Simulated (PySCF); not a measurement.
# From one method to the next for CdB

Starting from one script, swap the method and compare what comes out for CdB.

Method: each script names its method and basis; program: PySCF 2.14.0.

5 further runs of the same task are left out: 1 for a known fault of the program, 4 that didn't finish.

### Step 1. Starting geometry

CdB: 2 atoms, charge 0, spin multiplicity 2.

Bond lengths: Cd1–B2 2.215 Å.

### Step 2. Base script

input.py

```python
from pyscf import gto, scf, mp

mol = gto.M(
    atom='Cd 0 0 0; B 0 0 2.215',
    basis='def2-svpd',
    ecp={'Cd': 'def2-svpd'},
    charge=0,
    spin=1,
    symmetry=True,
    verbose=3,
)
mf = scf.UHF(mol)
mf.kernel()
mp.MP2(mf, frozen=1).kernel()
mf.dip_moment()
print('orbital energies (hartree):', [e[max(0, n-3):n+3].round(4) for e, n in zip(mf.mo_energy, mol.nelec)])
```

Launch:

```sh
$ python input.py
```

Log:

```text
converged SCF energy = -191.281394897922  <S^2> = 1.7909347  2S+1 = 2.8572257
E(UMP2) = -191.67815783339  E_corr = -0.396762935467884
E(SCS-UMP2) = -191.636877484952  E_corr = -0.355482587029254
Dipole moment(X, Y, Z, Debye):  0.00000,  0.00000, -2.55961
orbital energies (hartree): [array([-0.5518, -0.2738, -0.2738, -0.047 ,  0.0509,  0.0778]), array([-0.7909, -0.4427, -0.2895,  0.0237,  0.0237,  0.0369])]
```

Run time: 2.4 s. Hardware: 1 thread, shared host.

It gives: E(SCF) = -191.281395 Eh, E(MP2) − E(SCF) = -0.39676 Eh, ⟨S²⟩ = 1.791, μ = 2.56 D (of the SCF density).

⟨S²⟩ = 1.79 against 0.75 for a pure state: the determinant is spin-contaminated. The bond length is a typed value, not an optimised one.

### Step 3. SCF alone

Run 1 changes step after the SCF: mp2 → none.

Edit input.py of step 2 so:

```diff
@@ -1,2 +1,2 @@
-from pyscf import gto, scf, mp
+from pyscf import gto, scf
 
@@ -13,3 +13,2 @@
 mf.kernel()
-mp.MP2(mf, frozen=1).kernel()
 mf.dip_moment()
```

Launch:

```sh
$ python input.py
```

Log:

```text
converged SCF energy = -191.281394897922  <S^2> = 1.7909347  2S+1 = 2.8572257
Dipole moment(X, Y, Z, Debye):  0.00000,  0.00000, -2.55961
orbital energies (hartree): [array([-0.5518, -0.2738, -0.2738, -0.047 ,  0.0509,  0.0778]), array([-0.7909, -0.4427, -0.2895,  0.0237,  0.0237,  0.0369])]
```

Wall time 2.1 s (1 thread, shared host).

Outcome: E(SCF) = -191.281395 Eh (no change), ⟨S²⟩ = 1.791, μ = 2.56 D.

### Step 4. Gradient

Run 2 changes step after the SCF: mp2 → gradient.

Edit input.py of step 2 so:

```diff
@@ -1,2 +1,2 @@
-from pyscf import gto, scf, mp
+from pyscf import gto, scf
 
@@ -13,3 +13,3 @@
 mf.kernel()
-mp.MP2(mf, frozen=1).kernel()
+mf.nuc_grad_method().kernel()
 mf.dip_moment()
```

Launch:

```sh
$ python input.py
```

Log:

```text
converged SCF energy = -191.281394897922  <S^2> = 1.7909347  2S+1 = 2.8572257
--------------- SymAdaptedUHF gradients ---------------
         x                y                z
0 Cd     0.0000000000     0.0000000000     0.0068379500
1 B     0.0000000000     0.0000000000    -0.0068379500
----------------------------------------------
Dipole moment(X, Y, Z, Debye):  0.00000,  0.00000, -2.55961
orbital energies (hartree): [array([-0.5518, -0.2738, -0.2738, -0.047 ,  0.0509,  0.0778]), array([-0.7909, -0.4427, -0.2895,  0.0237,  0.0237,  0.0369])]
```

It took 4.2 s on 1 thread, shared host.

Result: E(SCF) = -191.281395 Eh (no change), ⟨S²⟩ = 1.791, μ = 2.56 D, gradient on the second atom -0.0068 Eh/bohr.

### Step 5. Frozen orbitals 2

Run 3 changes frozen orbitals: 1 → 2.

Edit input.py of step 2 so:

```diff
@@ -13,3 +13,3 @@
 mf.kernel()
-mp.MP2(mf, frozen=1).kernel()
+mp.MP2(mf, frozen=2).kernel()
 mf.dip_moment()
```

Launch:

```sh
$ python input.py
```

Log:

```text
converged SCF energy = -191.281394897922  <S^2> = 1.7909347  2S+1 = 2.8572257
E(UMP2) = -191.659293326485  E_corr = -0.377898428562526
E(SCS-UMP2) = -191.618014277425  E_corr = -0.336619379502513
Dipole moment(X, Y, Z, Debye):  0.00000,  0.00000, -2.55961
orbital energies (hartree): [array([-0.5518, -0.2738, -0.2738, -0.047 ,  0.0509,  0.0778]), array([-0.7909, -0.4427, -0.2895,  0.0237,  0.0237,  0.0369])]
```

Wall time 2.6 s (1 thread, shared host).

Result: E(SCF) = -191.281395 Eh (no change), E(MP2) − E(SCF) = -0.37790 Eh, ⟨S²⟩ = 1.791, μ = 2.56 D (of the SCF density).

### Step 6. TDA

Run 4 changes step after the SCF: mp2 → tda; number of roots: none → 6.

Edit input.py of step 2 so:

```diff
@@ -1,2 +1,2 @@
-from pyscf import gto, scf, mp
+from pyscf import gto, scf, tdscf
 
@@ -13,3 +13,6 @@
 mf.kernel()
-mp.MP2(mf, frozen=1).kernel()
+td = tdscf.TDA(mf)
+td.nstates = 6
+td.kernel()
+td.analyze(verbose=3)
 mf.dip_moment()
```

Launch:

```sh
$ python input.py
```

Log:

```text
converged SCF energy = -191.281394897922  <S^2> = 1.7909347  2S+1 = 2.8572257
Excitation energies (eV)
[2.74509669 2.74509669 3.29638576 3.29638576 5.4940619  5.4940619 ]

** Excitation energies and oscillator strengths **
Excited State   1:  E1x      2.74510 eV    451.66 nm  f=0.0043
Excited State   2:  E1y      2.74510 eV    451.66 nm  f=0.0043
Excited State   3:  E1x      3.29639 eV    376.12 nm  f=0.0700
Excited State   4:  E1y      3.29639 eV    376.12 nm  f=0.0700
Excited State   5:  E1y      5.49406 eV    225.67 nm  f=0.0752
Excited State   6:  E1x      5.49406 eV    225.67 nm  f=0.0752
Dipole moment(X, Y, Z, Debye):  0.00000,  0.00000, -2.55961
orbital energies (hartree): [array([-0.5518, -0.2738, -0.2738, -0.047 ,  0.0509,  0.0778]), array([-0.7909, -0.4427, -0.2895,  0.0237,  0.0237,  0.0369])]
```

Wall time 8.2 s (1 thread, shared host).

This run: E(SCF) = -191.281395 Eh (no change), ⟨S²⟩ = 1.791, μ = 2.56 D, excitations 2.75, 2.75, 3.30, 3.30, 5.49 eV.

The absorption lines that the run found.

excitation energy (eV) (relative intensity): 2.75 (6), 3.30 (93), 5.49 (100)

### Step 7. Side by side

| run | E(SCF) (hartree) | from base (eV) | SCF dipole (D) | after the SCF |
| --- | --- | --- | --- | --- |
| base | -191.281395 | 0 | 2.56 | MP2 correlation -10.796 eV, core frozen |
| SCF alone | -191.281395 | 0.0000 | 2.56 | n/a |
| gradient | -191.281395 | 0.0000 | 2.56 | n/a |
| frozen orbitals 2 | -191.281395 | 0.0000 | 2.56 | MP2 correlation -10.283 eV, core frozen |
| TDA | -191.281395 | 0.0000 | 2.56 | lowest root found 2.75 eV |

Wall time on 1 thread, shared host, start-up included: base 2.4 s; SCF alone 2.1 s; gradient 4.2 s; frozen orbitals 2 2.6 s; TDA 8.2 s.

The dearest run is “TDA”, at 8.2 s against 2.4 s.
